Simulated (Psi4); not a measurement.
# GeF2 (SMILES [F][Ge][F]), step by step

We compute a structure relaxation (r2SCAN/3-21G), then vibrational wavenumbers of GeF2. Input form: an ASE script.

The calculation is run with Psi4 1.11.

### Step 1. The system as given

The species is GeF2 (3 atoms), meant as a singlet with charge 0. SMILES: `[F][Ge][F]`. The shape comes from GFN2-xTB, which is rough for such elements, and wasn't checked as a minimum. The run starts from this shape.

Bond lengths: Ge1–F2 1.800 Å, Ge1–F3 1.798 Å. Angles: F2–Ge1–F3 94.7°.

### Step 2. A structure relaxation at r2SCAN/3-21G (density fitting) (run 1)

Contents of f2ge.xyz:

```xyz
3
F2Ge
Ge     0.004500    -0.007920    -0.812340
F      1.320810    -0.018750     0.415140
F     -1.325320     0.026670     0.397200
```

Contents of run.py:

```python
import numpy as np
from ase.calculators.psi4 import Psi4
from ase.io import read
from ase.optimize import BFGS

mol = read('f2ge.xyz')
calc = Psi4(atoms=mol, method='r2scan', basis='3-21G', memory='1600MB', num_threads=1, charge=0, multiplicity=1, label='psi4-calc')
mol.calc = calc

opt = BFGS(mol)
done = opt.run(fmax=0.05, steps=40)
print('converged:', done)
for s, p in zip(mol.symbols, mol.positions):
    print(f'{s:2s} {p[0]:12.6f} {p[1]:12.6f} {p[2]:12.6f}')
```

Started as:

```
$ python run.py
```

psi4-calc.dat:

```text
[...]
  Running in c1 symmetry.
[...]
  Nuclear repulsion =  194.799371694181815
[...]
  Multiplicity = 1
[...]
  Nalpha       = 25
  Nbeta        = 25
[...]
    Number of basis functions: 41
[...]
   @DF-RKS iter   1: -2265.20686680332528   -3.32965e+00   2.16170e-02 ADIIS/DIIS
[...]
   @DF-RKS iter  10: -2265.46540666549936    4.54747e-13   3.42380e-09 DIIS
[...]
    Orbital Energies [Eh]
    ---------------------
    Doubly Occupied:
       1A   -395.605029     2A    -49.371292     3A    -43.770677
       4A    -43.769975     5A    -43.769095     6A    -24.342369
       7A    -24.341734     8A     -6.132507     9A     -4.263566
      10A     -4.258776    11A     -4.254881    12A     -1.129663
      13A     -1.128738    14A     -1.036137    15A     -1.032968
      16A     -1.030377    17A     -1.029028    18A     -1.006000
      19A     -0.482527    20A     -0.385756    21A     -0.365978
      22A     -0.356388    23A     -0.328916    24A     -0.319854
      25A     -0.259769
[...]
  @DF-RKS Final Energy: -2265.46540666549936
   => Energetics <=
    Nuclear Repulsion Energy =            194.7993716941818150
    One-Electron Energy =               -3550.7878879168438289
    Two-Electron Energy =                1190.3487927480377948
    DFT Exchange-Correlation Energy =     -99.8256831908750399
    Empirical Dispersion Energy =           0.0000000000000000
    VV10 Nonlocal Energy =                  0.0000000000000000
    Total Energy =                      -2265.4654066654993585
[...]
 Multipole Moments:
 ------------------------------------------------------------------------------------
     Multipole            Electronic (a.u.)      Nuclear  (a.u.)        Total (a.u.)
 ------------------------------------------------------------------------------------
 L = 1.  Multiply by 2.5417464519 to convert [e a0] to [Debye]
 Dipole X            :          0.0180287           -0.0141243            0.0039044
 Dipole Y            :         -0.0275792            0.0216179           -0.0059613
 Dipole Z            :         -2.8245582            2.2140412           -0.6105170
 Magnitude           :                                                    0.6105586
[...]
  -Total Gradient:
     Atom            X                  Y                   Z
    ------   -----------------  -----------------  -----------------
       1        0.000008076082    -0.000005255962    -0.000530020927
       2        0.000131605106    -0.000003257953    -0.000102677660
       3       -0.000135059470     0.000001360287    -0.000100047143
[...]
```

The script printed:

```text
Step     Time          Energy          fmax
BFGS:    0 hh:mm:ss   -61646.232272        3.126878
BFGS:    1 hh:mm:ss   -61646.432753        0.943222
BFGS:    2 hh:mm:ss   -61646.449546        0.364774
BFGS:    3 hh:mm:ss   -61646.451297        0.097308
BFGS:    4 hh:mm:ss   -61646.451701        0.090630
BFGS:    5 hh:mm:ss   -61646.453706        0.027259
converged: True
Ge     0.004839    -0.007425    -0.760447
F      1.272170    -0.018142     0.391258
F     -1.277079     0.025620     0.374584
```

It took 25 s on 1 thread of AMD EPYC 7R43 (Zen 3), shared host; peak memory 0.46 GiB.

The path in brief:

```tsv
step	energy from the first frame kept (eV)	largest force (eV/Å)
0	0.0000	3.1269
1	-0.2005	0.9432
2	-0.2173	0.3648
3	-0.2190	0.0973
4	-0.2194	0.0906
5	-0.2214	0.0273
```

After the run. Bond lengths: Ge1–F2 1.713 Å, Ge1–F3 1.713 Å. Angles: F2–Ge1–F3 96.2°.

### Step 3. The harmonic vibrations at r2SCAN/3-21G (density fitting) (run 2)

Contents of f2ge.xyz:

```xyz
3
F2Ge
Ge     0.004683    -0.007677    -0.786829
F      1.272013    -0.018394     0.364877
F     -1.277235     0.025368     0.348202
```

Contents of f2ge_ase.py:

```python
import numpy as np
from ase.calculators.psi4 import Psi4
from ase.io import read
from ase.vibrations import Vibrations

atoms = read('f2ge.xyz')
calc = Psi4(atoms=atoms, method='r2scan', basis='3-21G', memory='1600MB', num_threads=1, charge=0, multiplicity=1, label='psi4-calc')
atoms.calc = calc

vib = Vibrations(atoms, delta=0.02)
vib.run()
vib.summary()
```

Started as:

```
$ python f2ge_ase.py
```

psi4-calc.dat:

```text
[...]
  Running in c1 symmetry.
[...]
  Nuclear repulsion =  194.112839905396044
[...]
  Multiplicity = 1
[...]
  Nalpha       = 25
  Nbeta        = 25
[...]
    Number of basis functions: 41
[...]
   @DF-RKS iter   1: -2265.20752618551705   -3.34565e+00   2.15964e-02 DIIS/ADIIS
[...]
   @DF-RKS iter  10: -2265.46529434695094    4.54747e-13   4.29077e-09 DIIS
[...]
    Orbital Energies [Eh]
    ---------------------
    Doubly Occupied:
       1A   -395.604738     2A    -49.370911     3A    -43.770297
       4A    -43.769590     5A    -43.768722     6A    -24.342609
       7A    -24.339092     8A     -6.132290     9A     -4.263392
      10A     -4.258545    11A     -4.254664    12A     -1.129537
      13A     -1.123588    14A     -1.035896    15A     -1.032756
      16A     -1.030210    17A     -1.028779    18A     -1.005921
      19A     -0.481703    20A     -0.384194    21A     -0.364250
      22A     -0.354849    23A     -0.327136    24A     -0.317983
      25A     -0.260551
[...]
  @DF-RKS Final Energy: -2265.46529434695094
   => Energetics <=
    Nuclear Repulsion Energy =            194.1128399053960436
    One-Electron Energy =               -3549.4560376552726666
    Two-Electron Energy =                1189.7006747226505468
    DFT Exchange-Correlation Energy =     -99.8227713197245663
    Empirical Dispersion Energy =           0.0000000000000000
    VV10 Nonlocal Energy =                  0.0000000000000000
    Total Energy =                      -2265.4652943469509410
[...]
 Multipole Moments:
 ------------------------------------------------------------------------------------
     Multipole            Electronic (a.u.)      Nuclear  (a.u.)        Total (a.u.)
 ------------------------------------------------------------------------------------
 L = 1.  Multiply by 2.5417464519 to convert [e a0] to [Debye]
 Dipole X            :          0.0303451           -0.0141242            0.0162208
 Dipole Y            :         -0.0279417            0.0216182           -0.0063235
 Dipole Z            :         -2.8650266            2.2334057           -0.6316209
 Magnitude           :                                                    0.6318608
[...]
  -Total Gradient:
     Atom            X                  Y                   Z
    ------   -----------------  -----------------  -----------------
       1        0.005786025570    -0.000164768878    -0.006845113035
       2       -0.000030564269     0.000003636486     0.000325082047
       3       -0.005854870296     0.000155906343     0.005795829221
[...]
```

The script printed:

```text
---------------------
  #    meV     cm^-1
---------------------
  0    1.7i     13.6i
  1    0.9i      7.6i
  2    0.4       2.8
  3    1.3      10.4
  4    1.3      10.8
  5    1.4      11.5
  6   33.8     272.5
  7   95.4     769.1
  8   96.6     778.8
---------------------
Zero-point energy: 0.115 eV
```

It took 76 s on 1 thread of AMD EPYC 7R43 (Zen 3), shared host; peak memory 0.6 GiB.

### Step 4. Results

| quantity | value |
| --- | --- |
| run 1, r2SCAN/3-21G: total energy at the end | -2265.46541 Eh |
| run 1, r2SCAN/3-21G: dipole moment | 1.55 D |
| run 1, r2SCAN/3-21G: HOMO energy | -7.07 eV |
| run 1, r2SCAN/3-21G: LUMO energy | -2.65 eV |
| run 1, r2SCAN/3-21G: HOMO–LUMO gap | 4.42 eV |

The optimisation (run 1, r2SCAN/3-21G) took 5 steps and changed the energy by -0.221 eV.
